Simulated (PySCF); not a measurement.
# [GeH3]− (SMILES [GeH3-]) at 6 levels

Wanted: a comparison of 6 runs (PBE0/STO-3G, CCSDT(Q)/STO-3G, CCSDT/STO-3G, QCISD(T)/STO-3G, CISD/STO-3G, UCCSD(T)/STO-3G) of [GeH3]−. Input form: a Python script.

Program for the calculation: PySCF 2.14.0.

## 1. The system as given

[GeH3]− has 4 atoms, charge -1, and is taken as a singlet. SMILES: `[GeH3-]`. The Ge1–H4 distance was set to 3.164 Å, away from the relaxed value. At this shape the atoms don't form one bonded unit as the SMILES string has it.

Bond lengths: Ge1–H2 1.750 Å, Ge1–H3 1.752 Å. Angles: H2–Ge1–H3 89.2°.

## 2. A single-point energy at PBE0/STO-3G (run 1)

input.py

```python
from pyscf import gto, dft

system = gto.M(
    atom='Ge 1.214526 -1.463920 -0.456183; H 1.680646 -1.034670 1.175127; H -0.195254 -2.279550 0.188137; H -0.463100 1.211260 -0.649430',
    spin=0,
    max_memory=1860,
    charge=-1,
    basis='sto-3g',
    verbose=3,
)

mf = dft.RKS(system, xc='pbe0')
mf.conv_tol = 1e-10
mf.grids.level = 5
mf.kernel()
if not mf.converged:
    mf = mf.newton().run(mf.mo_coeff, mf.mo_occ)

energy = mf.e_tot
print('E(%s) = %.9f' % ('PBE0', energy))
```

On the command line:

```bash
$ OMP_NUM_THREADS=1 python input.py
```

Standard output:

```text
converged SCF energy = -2054.23151422328
E(PBE0) = -2054.231514223
```

It took 3.3 s on 1 thread of Arm Neoverse V2, shared host; peak memory 0.19 GiB.

## 3. A single-point energy at CCSDT(Q)/STO-3G (run 2)

calc.py

```python
from pyscf import gto, cc

mol = gto.M(
    atom='''
Ge     2.295122    -2.766408    -0.862061
H      3.175961    -1.955243     2.220668
H     -0.368977    -4.307725     0.355527
H     -0.875132     2.288950    -1.227245
''',
    verbose=3,
    charge=-1,
    max_memory=1860,
    basis='sto-3g',
    unit='bohr',
)

mf = mol.RHF()
mf.conv_tol = 1e-10
mf.kernel()
if not mf.converged:
    mf = mf.newton().run(mf.mo_coeff, mf.mo_occ)

mycc = cc.CCSDT(mf, frozen=9)
mycc.kernel()
e_bracket, e_q = mycc.ccsdt_q()
e_final = mycc.e_tot + e_q
print('E = %.10f Eh' % e_final)
```

On the command line:

```bash
$ OMP_NUM_THREADS=1 python calc.py
```

Standard output:

```text
converged SCF energy = -2053.03011144626
_make_eris_incore_RCCSDT

WARN: A large `blksize` is being used, which may cause large memory consumption
      for storing contraction intermediates. If memory is sufficient, consider using
      `pyscf.cc.rccsdt_highm.RCCSDT` instead.

RCCSDT converged
E(RCCSDT) = -2053.159526788286   E_corr = -0.1294153420289789
E_corr(same-spin) = -0.00058240104359523
E_corr(oppo-spin) = -0.128832940985384
_make_eris_incore_RCCSDT
E = -2053.1584263597 Eh
```

It took 2.1 s on 1 thread of Arm Neoverse V2, shared host; peak memory 0.12 GiB.

Runs 3 to 4 aren't shown in full; the table further down has their settings and results.

## 4. A single-point energy at CISD/STO-3G (run 5)

run.py

```python
from pyscf import gto, ci

mol = gto.M(
    atom=[
    ('Ge', (1.214526, -1.463920, -0.456183)),
    ('H', (1.680646, -1.034670, 1.175127)),
    ('H', (-0.195254, -2.279550, 0.188137)),
    ('H', (-0.463100, 1.211260, -0.649430)),
],
    charge=-1,
    verbose=3,
    basis='sto-3g',
    max_memory=1860,
)

mf = mol.RHF()
mf.conv_tol = 1e-10
mf.kernel()
if not mf.converged:
    mf = mf.newton().run(mf.mo_coeff, mf.mo_occ)

cisd = ci.CISD(mf, frozen=9)
cisd.kernel()
energy = cisd.e_tot
print('E = %.10f Eh' % energy)
```

On the command line:

```bash
$ OMP_NUM_THREADS=1 python run.py
```

Standard output:

```text
converged SCF energy = -2053.03011149602
E(RCISD) = -2053.141787020223  E_corr = -0.1116755241986925
E = -2053.1417870202 Eh
```

It took 0.6 s on 1 thread of Arm Neoverse V2, shared host; peak memory 0.12 GiB.

## 5. The energy at UCCSD(T)/STO-3G (run 6)

calc.py

```python
from pyscf import gto, cc

mol = gto.M(
    atom='Ge 1.214526 -1.463920 -0.456183; H 1.680646 -1.034670 1.175127; H -0.195254 -2.279550 0.188137; H -0.463100 1.211260 -0.649430',
    charge=-1,
    max_memory=1860,
    basis='sto-3g',
    verbose=3,
)

mf = mol.UHF()
mf.conv_tol = 1e-10
mf.kernel()
if not mf.converged:
    mf = mf.newton().run(mf.mo_coeff, mf.mo_occ)
for _ in range(3):
    mo, _, stable, _ = mf.stability(return_status=True)
    if stable:
        break
    mf.kernel(mf.make_rdm1(mo, mf.mo_occ))

mycc = cc.CCSD(mf, frozen=9)
mycc.kernel()
e_t = mycc.ccsd_t()
e_tot = mycc.e_tot + e_t
print('E = %.10f Eh' % e_tot)
```

On the command line:

```bash
$ OMP_NUM_THREADS=1 python calc.py
```

Standard output:

```text
converged SCF energy = -2053.03011149604  <S^2> = 1.253504e-10  2S+1 = 1
<class 'pyscf.scf.uhf.UHF'> wavefunction has an internal instability
converged SCF energy = -2053.10323281145  <S^2> = 0.94480162  2S+1 = 2.1861396
<class 'pyscf.scf.uhf.UHF'> wavefunction is stable in the internal stability analysis
E(UCCSD) = -2053.157010479702  E_corr = -0.05377766825434743
UCCSD(T) correction = -0.000726522162548685
E = -2053.1577370019 Eh
```

Run time: 0.84 s. Hardware: 1 thread of Arm Neoverse V2, shared host; peak memory 0.12 GiB.

## 6. All runs side by side

```tsv
run	level	integration grid	frozen core orbitals	follow instability	energy (Eh)	HOMO energy (eV)	LUMO energy (eV)	HOMO–LUMO gap (eV)	wall time
1	PBE0/STO-3G	5	–	–	-2054.231514	5.04	7.92	2.88	3.3 s
2	CCSDT(Q)/STO-3G	–	9	–	-2053.158426	3.84	10.98	7.14	2.1 s
3	CCSDT/STO-3G	–	9	–	-2053.159527	3.84	10.98	7.14	1.2 s
4	QCISD(T)/STO-3G	–	9	–	-2053.160118	3.84	10.98	7.14	0.64 s
5	CISD/STO-3G	–	9	–	-2053.141787	3.84	10.98	7.14	0.6 s
6	UCCSD(T)/STO-3G	–	9	yes	-2053.157737	3.62	12.85	9.22	0.84 s
```

## 7. Results

| quantity | value |
| --- | --- |
| run 6: total energy | -2053.15774 Eh |
| run 6: HOMO energy (Hartree–Fock orbitals) | 3.62 eV |
| run 6: LUMO energy (Hartree–Fock orbitals) | 12.85 eV |
| run 6: HOMO–LUMO gap (to an unbound level, set by the basis) | 9.22 eV |
| run 6: correlation energy (9 core orbitals frozen) | -54.5 mEh |
| run 6: (T) correction | -0.73 mEh |
| run 6: ⟨S²⟩ of the reference determinant | 0.945 |
| run 6: T1 diagnostic | 0.046 |

**Reading.** In runs 1, 2, 3, 4, 5, 6 the HOMO lies above zero, so the outermost electron may be held by the basis alone. In runs 2, 3, 4, 6 the T1 diagnostic is large, so a single reference may not serve. In runs 1, 2, 3, 4, 5, 6 the basis is minimal, so dipoles, gaps and forces are rough. Spin contamination of the reference: run 6 ⟨S²⟩ = 0.94. All runs together took 8.7 s, the longest 3.3 s.
